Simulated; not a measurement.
**HgTe (wurtzite type): Wannier functions and tight-binding models**

Where do the localised orbitals of HgTe (wurtzite type) sit, how far are they spread, and how do the settings change that? The runs, in order: PBE, anion s p, 6×6×2; PBE, anion s p, 6×6×4; PBE, anion p, 6×6×2; PBE, metal d and anion p, 6×6×2; PBE, metal d, 6×6×2; r2SCAN, anion s p, 6×6×2; r2SCAN, metal d, 6×6×2 (level, trial orbitals, Wannier mesh).

Computed with an electronic-structure code (plane waves, PAW, unless a step's input says otherwise).

2 further runs of the same task are left out: 2 that didn't finish.

### Step 1. The system as given

The structure is hexagonal, space group P6_3mc (No. 186). Conventional cell: a = 4.643 Å, b = 4.643 Å, c = 7.625 Å, α = 90.00°, β = 90.00°, γ = 120.00°. Around Hg (site symmetry 3m) lie 4 Te at 2.85 Å. Te (site symmetry 3m) has 4 Hg at 2.85 Å as nearest neighbours.

As a file:

```cif
data_structure
_symmetry_space_group_name_H-M 'P6_3mc'
_symmetry_Int_Tables_number 186
_cell_length_a 4.6426
_cell_length_b 4.6426
_cell_length_c 7.6245
_cell_angle_alpha 90.000
_cell_angle_beta 90.000
_cell_angle_gamma 120.000
_cell_volume 142.32
loop_
_atom_site_label
_atom_site_type_symbol
_atom_site_symmetry_multiplicity
_atom_site_Wyckoff_symbol
_atom_site_fract_x
_atom_site_fract_y
_atom_site_fract_z
_atom_site_occupancy
Hg1 Hg 2 b 0.33333 0.66667 0.00050 1
Te1 Te 2 b 0.33333 0.66667 0.37450 1
```

Cell and atoms come from an earlier r2SCAN relaxation. No run includes spin-orbit coupling, which matters for Hg, Te.

### Step 2. PBE, anion s p, 6×6×2

Contents of input.yaml:

```yaml
crystal:
  lattice:
    - [4.6426044414, 0.0, 0.0]
    - [-2.3213022207, 4.0206133859, 0.0]
    - [0.0, 0.0, 7.6245015795]
  atoms:
    - { symbol: Hg, position: [0.3333333333, 0.6666666667, 0.0004981606] }
    - { symbol: Hg, position: [0.6666666667, 0.3333333333, 0.5004981606] }
    - { symbol: Te, position: [0.3333333333, 0.6666666667, 0.3745018394] }
    - { symbol: Te, position: [0.6666666667, 0.3333333333, 0.8745018394] }
kpoints:
  mp_grid: { grid: [6, 6, 4] }
  band_path:
    path:
      - [[0.0, 0.0, 0.0], [0.5, 6.363427303736e-17, -1.865175897542e-34], [0.3333333333333, 0.3333333333333, -3.730351795084e-34], [0.0, 0.0, 0.0], [-1.659603087879e-138, -1.170813102856e-50, 0.5], [0.5, 6.363427303736e-17, 0.5], [0.3333333333333, 0.3333333333333, 0.5], [-1.659603087879e-138, -1.170813102856e-50, 0.5]]
      - [[0.5, 6.363427303736e-17, 0.5], [0.5, 6.363427303736e-17, -1.865175897542e-34]]
      - [[0.3333333333333, 0.3333333333333, 0.5], [0.3333333333333, 0.3333333333333, -3.730351795084e-34]]
    npoints: 10
hamiltonian:
  xc: pbe
scf:
  occupations: { method: fermi_dirac, width: 0.02 }
  n_extra_bands: 6
output:
  forces: false
  stress: false
  eigenvalues: true
  wannier:
    kmesh: [6, 6, 2]
    projections: [{ species: Te, l: s }, { species: Te, l: p }]
    minimise: true
    write_hr: true
    conv_tol: 1.0e-08
    max_iter: 3000
```

The run is started by

```sh
$ dft run input.yaml --threads 4 --pin off --max-ram 3686MiB --backend cpu --events-out ev --progress --plain --runs-dir out
```

Output, cut to the lines that bear on the results:

```text
Warning: RAYON_NUM_THREADS=4 ignored (pool sized by the plan → 4); use --threads N
scf.n_extra_bands = 6 over 36 filled bands (N_el = 72.0): the run solves 42 bands
[...]
Pseudopotentials: kind: paw
Pseudopotential: Hg, paw, valence charge 20, recommended cutoff 420 eV (normal), Hg.paw
Pseudopotential: Te, paw, valence charge 16, recommended cutoff 420 eV (normal), Te.paw
Functional definition: PBE
[...]
Crystal: 4 atoms, lattice volume = 142.320 Å³
Basis set: ecut = 420 eV, 2779 PW (Γ)
Bands: 42, of which v1, the nominal top of the filled ones, is band 36 counted from 1 (35 counted from 0)
Symmetry: 12 space group operations
Space group: P63mc (ITA 186), of the structure as read, at distance tolerance 5.2e-5 Å
k-points: 21 of 144 (time reversal used)
[...]
WARN: eigensolver did not converge (k=1): 1 band(s) unlocked after 20 sweeps at ethr=3.15e-12 eV (storage-precision floor; scheduled 1.00e-12 eV) (lowest unlocked band 41, counted from 0; max residual 1.06e-5 eV among the unlocked bands, 1.06e-5 eV over every band; other slots of this [...]
the Wannier pass solved 17 of the 72 points of its mesh, and has the states at the others by symmetry: states obtained by the crystal's operations at points that were solved too leave a residual of 4.06e-13 eV (read by the count's bands and the next), within 6.67e-6 eV
NSCF: frozen V_eff on 17 k-points
the Wannier pass solved 17 of the 72 points of its mesh, and has the states at the others by symmetry: states obtained by the crystal's operations at points that were solved too leave a residual of 4.98e-13 eV (read by the count's bands and the next), within 6.67e-6 eV
SCF converged after 7 iterations
Free energy (F): -41587.437058 eV
[...]
E sigma→0 (E₀):  -41587.436851 eV
Entropy (-TS):   -0.000413 eV (-0.103 meV/atom)
Fermi energy:    7.928124 eV
[...]
--- Band table (eV; the first three rows and the last of 21) ---
[...]
Wannier search: line search 1 of at most 3000: gauge-dependent spread (as the search counts it) 4.4132939 Å², largest recent change 1.3e0 Å² and fall left 8.4e-2 Å² against conv_tol 1.0e-8 Å², 0 stops escaped
```

Run time: 13 s. Hardware: 4 threads of Arm Neoverse V2, shared host; peak memory 0.58 GiB.

The eigensolver's warning concerns residuals under 0.0001 eV, too small to move the results.

wannier.win names the bands that the functions span: 19-20, combinations of 31-37 (counted from 1; 36 are filled by count, though the bands overlap). Combinations are drawn from entangled bands, so such a model needn't follow any one band.

The head of wannier.spreads.toml:

```toml
omega_i_ang2 = 26.008108607678537
omega_d_ang2 = 0.048995249989723745
omega_od_ang2 = 1.0258150490659577
omega_total_ang2 = 27.082918906734218
least_projectability = 0.6026112738883757
b_vectors_match_mmn = true
n_iter = 23
converged = true
rejected_fitted_steps = 0
```

The functions (centres in Å, on-site energies from the highest level of the last filled band):

```
n       x      y      z  spread (Å²)  on-site (eV)  nearest atoms  distance (Å)
1   0.719  2.265  3.162        3.402        -4.639            Te3          0.89
2   1.602  1.755  6.974        3.402        -4.639            Te4          0.89
3   0.000  2.680  1.973        3.337        -4.717            Te3          0.88
4  -0.719  2.265  3.162        3.402        -4.639            Te3          0.89
5   0.000  3.511  3.162        3.402        -4.639            Te3          0.89
6   2.321  1.340  5.785        3.337        -4.717            Te4          0.88
7   3.041  1.755  6.974        3.402        -4.639            Te4          0.89
8   2.321  0.510  6.974        3.402        -4.639            Te4          0.89
```

### Step 3. PBE, anion s p, 6×6×4

input.yaml, as its differences from that of step 2:

```diff
@@ -28,3 +28,3 @@
   wannier:
-    kmesh: [6, 6, 2]
+    kmesh: [6, 6, 4]
     projections: [{ species: Te, l: s }, { species: Te, l: p }]
```

The run is started by

```sh
$ dft run input.yaml --threads 4 --pin off --max-ram 3686MiB --backend cpu --events-out ev --progress --plain --runs-dir out
```

Output, cut to the lines that bear on the results:

```text
Warning: RAYON_NUM_THREADS=4 ignored (pool sized by the plan → 4); use --threads N
scf.n_extra_bands = 6 over 36 filled bands (N_el = 72.0): the run solves 42 bands
[...]
[... 4 set-up lines as earlier in the session ...]
[...]
Crystal: 4 atoms, lattice volume = 142.320 Å³
[...]
SCF converged after 7 iterations
Free energy (F): -41587.437058 eV
[...]
E sigma→0 (E₀):  -41587.436851 eV
Entropy (-TS):   -0.000413 eV (-0.103 meV/atom)
Fermi energy:    7.928124 eV
[...]
--- Band table (eV; the first three rows and the last of 21) ---
[...]
Wannier search: line search 1 of at most 3000: gauge-dependent spread (as the search counts it) 4.2135982 Å², largest recent change 1.6e0 Å² and fall left 7.7e-2 Å² against conv_tol 1.0e-8 Å², 0 stops escaped
```

Run time: 15 s. Hardware: 4 threads of Arm Neoverse V2, shared host; peak memory 0.65 GiB.

wannier.win names the bands that the functions span: 19-20, combinations of 31-37 (counted from 1; 36 are filled by count, though the bands overlap). Combinations are drawn from entangled bands, so such a model needn't follow any one band.

The head of wannier.spreads.toml:

```toml
omega_i_ang2 = 27.947064573451655
omega_d_ang2 = 0.03977032816899771
omega_od_ang2 = 0.8501035618086784
omega_total_ang2 = 28.83693846342933
least_projectability = 0.5190625225674175
b_vectors_match_mmn = true
n_iter = 23
converged = true
rejected_fitted_steps = 1
```

The functions (centres in Å, on-site energies from the highest level of the last filled band):

```
n       x      y      z  spread (Å²)  on-site (eV)  nearest atoms  distance (Å)
1  -0.715  2.268  3.149        3.540        -4.642            Te3          0.88
2   3.036  1.753  6.961        3.540        -4.642            Te4          0.88
3   0.000  2.680  1.993        3.799        -4.695            Te3          0.86
4   0.715  2.268  3.149        3.540        -4.642            Te3          0.88
5   0.000  3.506  3.149        3.540        -4.642            Te3          0.88
6   2.321  1.340  5.805        3.799        -4.695            Te4          0.86
7   1.607  1.753  6.961        3.540        -4.642            Te4          0.88
8   2.321  0.515  6.961        3.540        -4.642            Te4          0.88
```

### Step 4. PBE, anion p, 6×6×2

input.yaml, as its differences from that of step 3:

```diff
@@ -28,4 +28,4 @@
   wannier:
-    kmesh: [6, 6, 4]
-    projections: [{ species: Te, l: s }, { species: Te, l: p }]
+    kmesh: [6, 6, 2]
+    projections: [{ species: Te, l: p }]
     minimise: true
```

The run is started by

```sh
$ dft run input.yaml --threads 4 --pin off --max-ram 3686MiB --backend cpu --events-out ev --progress --plain --runs-dir out
```

Output:

```text
Warning: RAYON_NUM_THREADS=4 ignored (pool sized by the plan → 4); use --threads N
scf.n_extra_bands = 6 over 36 filled bands (N_el = 72.0): the run solves 42 bands
Engine: dft, aarch64-unknown-linux-gnu
[... 4 set-up lines as earlier in the session ...]
  parameter kappa = 0.804
  parameter beta = 0.06672455060314922
  exchange = pbe_x(kappa = kappa, mu = beta*pi^2/3)
  correlation = pbe_c(beta = beta)
Crystal: 4 atoms, lattice volume = 142.320 Å³
Basis set: ecut = 420 eV, 2779 PW (Γ)
Bands: 42, of which v1, the nominal top of the filled ones, is band 36 counted from 1 (35 counted from 0)
[... 2 set-up lines as earlier in the session ...]
k-points: 21 of 144 (time reversal used)
Non-local potential: Hg, projectors of the file, l = 0: 3, l = 1: 2, l = 2: 2, l = 3: 1
Non-local potential: Te, projectors of the file, l = 0: 2, l = 1: 2, l = 2: 2, l = 3: 2
PAW form: soft (Blöchl's): semilocal exchange-correlation on the pseudo side does not see the compensation charge
PAW one-centre angular grid: Hg, 590 points (default); XC on 64 Gauss nodes
PAW one-centre angular grid: Te, 590 points (default); XC on 64 Gauss nodes
Initial density: superposition of atomic densities (neutral atoms: chi_scale 0, normalization atom), corrected by the library's trained network
Initial wavefunctions: pseudopotential atomic-orbital guess
Functional: x = pbe(κ = 0.804, μ = 0.2195149727645171), c = pbe(β = 0.06672455060314922)
SCF iter   1: F=—  HF=-41587.436215 eV  |F-HF|=—  |Δ(HF+E_count)|=         —  Δρ=1.04e-3  dr2=3.03e-3  ethr=1.77e-3  ⟨swp⟩=7.5  Hψ=3489  notcnv=0
preconditioner: auto → Resta (q_TF=auto, 2.435 Å⁻¹)  ε∞=4.7  [insulator: Δε(μ)=0.571 eV  Ē_g=9.670 eV  σ=0.020 eV  W_gap=0.51  n_scr=34 (ndim 8)  ℏωp=18.7 eV  f_vac=0.197  D(μ)=0.36/eV (n_scr^D=0)  ε∞_Penn≈4.7]
SCF iter   2: F=—  HF=-41587.436841 eV  |F-HF|=—  |Δ(HF+E_count)|=   6.26e-4  Δρ=6.59e-4  dr2=1.21e-3  ethr=4.21e-6  ⟨swp⟩=3.2  Hψ=1915  notcnv=0  defer=31
SCF iter   3: F=—  HF=-41587.436976 eV  |F-HF|=—  |Δ(HF+E_count)|=   1.36e-4  Δρ=2.49e-4  dr2=9.23e-5  ethr=1.68e-6  ⟨swp⟩=2.0  Hψ=1322  notcnv=0  defer=31
SCF iter   4: F=—  HF=-41587.437028 eV  |F-HF|=—  |Δ(HF+E_count)|=   5.17e-5  Δρ=1.14e-4  dr2=2.90e-5  ethr=1.28e-7  ⟨swp⟩=2.2  Hψ=1323  notcnv=0  defer=31
SCF iter   5: F=—  HF=-41587.437051 eV  |F-HF|=—  |Δ(HF+E_count)|=   2.30e-5  Δρ=3.77e-5  dr2=3.74e-6  ethr=4.03e-8  ⟨swp⟩=2.0  Hψ=1129  notcnv=0  defer=31
SCF iter   6: F=—  HF=-41587.437057 eV  |F-HF|=—  |Δ(HF+E_count)|=   5.93e-6  Δρ=8.82e-6  dr2=1.50e-7  ethr=5.20e-9  ⟨swp⟩=2.0  Hψ=1229  notcnv=0  defer=31
SCF iter   7: F=-41587.437058 eV  HF=-41587.437058 eV  |F-HF|=2.65e-8  |Δ(HF+E_count)|=   4.35e-7  Δρ=3.88e-6  dr2=2.71e-8  ethr=1.39e-10  ⟨swp⟩=7.7  Hψ=2636  notcnv=0
SCF 1 converged in 7 iterations: F = -41587.437058 eV  dr2 = 2.71e-8
NSCF: frozen V_eff on 93 k-points
NSCF: frozen V_eff on 17 k-points
WARN: eigensolver did not converge (k=1): 1 band(s) unlocked after 20 sweeps at ethr=3.15e-12 eV (storage-precision floor; scheduled 1.00e-12 eV) (lowest unlocked band 41, counted from 0; max residual 1.06e-5 eV among the unlocked bands, 1.06e-5 eV over every band; other slots of this pass that fall short are told together in one closing line; warning suppressed until the next SCF loop or pass starts)
the Wannier pass solved 17 of the 72 points of its mesh, and has the states at the others by symmetry: states obtained by the crystal's operations at points that were solved too leave a residual of 4.06e-13 eV (read by the count's bands and the next), within 6.67e-6 eV
NSCF: frozen V_eff on 17 k-points
the Wannier pass solved 17 of the 72 points of its mesh, and has the states at the others by symmetry: states obtained by the crystal's operations at points that were solved too leave a residual of 3.94e-13 eV (read by the count's bands and the next), within 6.67e-6 eV
SCF converged after 7 iterations
Free energy (F): -41587.437058 eV
Harris-Foulkes:  -41587.437058 eV  (|F-HF|=2.65e-8)
Internal energy: -41587.436644 eV  (E = F + TS)
E sigma→0 (E₀):  -41587.436851 eV
Entropy (-TS):   -0.000413 eV (-0.103 meV/atom)
Fermi energy:    7.928124 eV
--- Per-component energies (eV) ---
  E_band       = -1586.709036
  E_kinetic    = 1566.959759
  E_local      = -9855.436796  (includes V_loc(G=0)·N_el)
  E_nonlocal   = -475.465368
  E_hartree    = 4775.363124
  E_xc         = -688.489181
  E_vxc        = -731.602301  (∫ρ·V_xc dr)
  E_paw        = -29213.455745  (= ΣΔE_a)
  E_vpaw       = -1641.898612  (= ΣTr[D̂ρ^β])
  E_aug_tail   = 0.001444  (compensation charges beyond the density's cutoff)
  E_ewald      = -7696.913881
  E_smearing   = -0.000413  (= −TS)
  E_closure    = -0.000000  (closes the sum)
  Σ components = -41587.437058   (vs F -41587.437058, Δ=0.00e0)
--- Band table (eV; the first three rows and the last of 21) ---
  k-point 0: bands = ["-106.7770", "-106.7770", "-55.2342", "-55.2342", "-55.2341", "-55.2341", "-55.2341", "-55.2341", "-28.6547", "-28.6544", "-28.6516", "-28.6516", "-28.6515", "-28.6515", "-28.6459", "-28.6459", "-28.6457", "-28.6457", "-3.7086", "-3.1982", "0.8575", "0.8697", "0.8697", "0.9547", "0.9547", "1.2925", "1.2925", "1.3515", "1.3515", "1.5956", "2.7597", "7.0371", "7.0371", "7.1060", "7.8458", "7.9274", "7.9274", "8.5090", "12.2304", "12.2304", "12.3993", "13.4172"]
  k-point 1: bands = ["-106.7770", "-106.7770", "-55.2342", "-55.2342", "-55.2341", "-55.2341", "-55.2341", "-55.2341", "-28.6547", "-28.6545", "-28.6516", "-28.6516", "-28.6515", "-28.6515", "-28.6459", "-28.6459", "-28.6457", "-28.6457", "-3.6383", "-3.2773", "0.8796", "0.8796", "0.8815", "0.9395", "0.9395", "1.2920", "1.3031", "1.3031", "1.3450", "1.3450", "3.4132", "6.0284", "7.1522", "7.1522", "7.7778", "7.7778", "8.6204", "8.6345", "12.1205", "12.3690", "12.3690", "13.1815"]
  k-point 2: bands = ["-106.7770", "-106.7770", "-55.2342", "-55.2342", "-55.2341", "-55.2341", "-55.2341", "-55.2341", "-28.6546", "-28.6546", "-28.6515", "-28.6515", "-28.6515", "-28.6515", "-28.6458", "-28.6458", "-28.6458", "-28.6458", "-3.4622", "-3.4622", "0.9070", "0.9070", "0.9070", "0.9070", "0.9976", "0.9976", "1.3261", "1.3261", "1.3261", "1.3261", "4.6476", "4.6476", "7.4482", "7.4482", "7.4482", "7.4482", "8.8520", "8.8520", "12.7326", "12.7326", "12.7326", "12.7326"]
  k-point 20: bands = ["-106.7770", "-106.7770", "-55.2342", "-55.2342", "-55.2341", "-55.2341", "-55.2341", "-55.2341", "-28.6543", "-28.6543", "-28.6518", "-28.6518", "-28.6515", "-28.6515", "-28.6457", "-28.6457", "-28.6456", "-28.6456", "-3.0589", "-3.0589", "1.0341", "1.0341", "1.0494", "1.0494", "1.2620", "1.2620", "1.2968", "1.2968", "1.7651", "1.7651", "2.7602", "2.7602", "5.3761", "5.3761", "6.5869", "6.5869", "9.9289", "9.9289", "12.9057", "12.9057", "12.9803", "12.9803"]
Wannier search: line search 1 of at most 3000: gauge-dependent spread (as the search counts it) 1.5364378 Å², largest recent change 2.3e-1 Å² and fall left 1.1e-3 Å² against conv_tol 1.0e-8 Å², 0 stops escaped
```

Run time: 13 s. Hardware: 4 threads of Arm Neoverse V2, shared host; peak memory 0.58 GiB.

The eigensolver's warning concerns residuals under 0.0001 eV, too small to move the results.

wannier.win names the bands that the functions span: combinations of 31-37 (counted from 1; 36 are filled by count, though the bands overlap). Combinations are drawn from entangled bands, so such a model needn't follow any one band.

The head of wannier.spreads.toml:

```toml
omega_i_ang2 = 26.05218009832116
omega_d_ang2 = 0.07194890950252347
omega_od_ang2 = 1.4271334915075609
omega_total_ang2 = 27.551262499331244
least_projectability = 0.565044154700349
b_vectors_match_mmn = true
n_iter = 28
converged = true
rejected_fitted_steps = 1
```

The functions (centres in Å, on-site energies from the highest level of the last filled band):

```
n       x      y      z  spread (Å²)  on-site (eV)  nearest atoms  distance (Å)
1  -0.141  2.599  2.434        4.480        -2.543            Te3          0.45
2   0.281  2.373  3.081        4.648        -2.467            Te3          0.47
3  -0.126  3.078  3.081        4.648        -2.467            Te3          0.47
4   2.462  1.421  6.246        4.480        -2.543            Te4          0.45
5   2.040  1.648  6.893        4.648        -2.467            Te4          0.47
6   2.447  0.943  6.893        4.648        -2.467            Te4          0.47
```

[end of part 1 of 2]
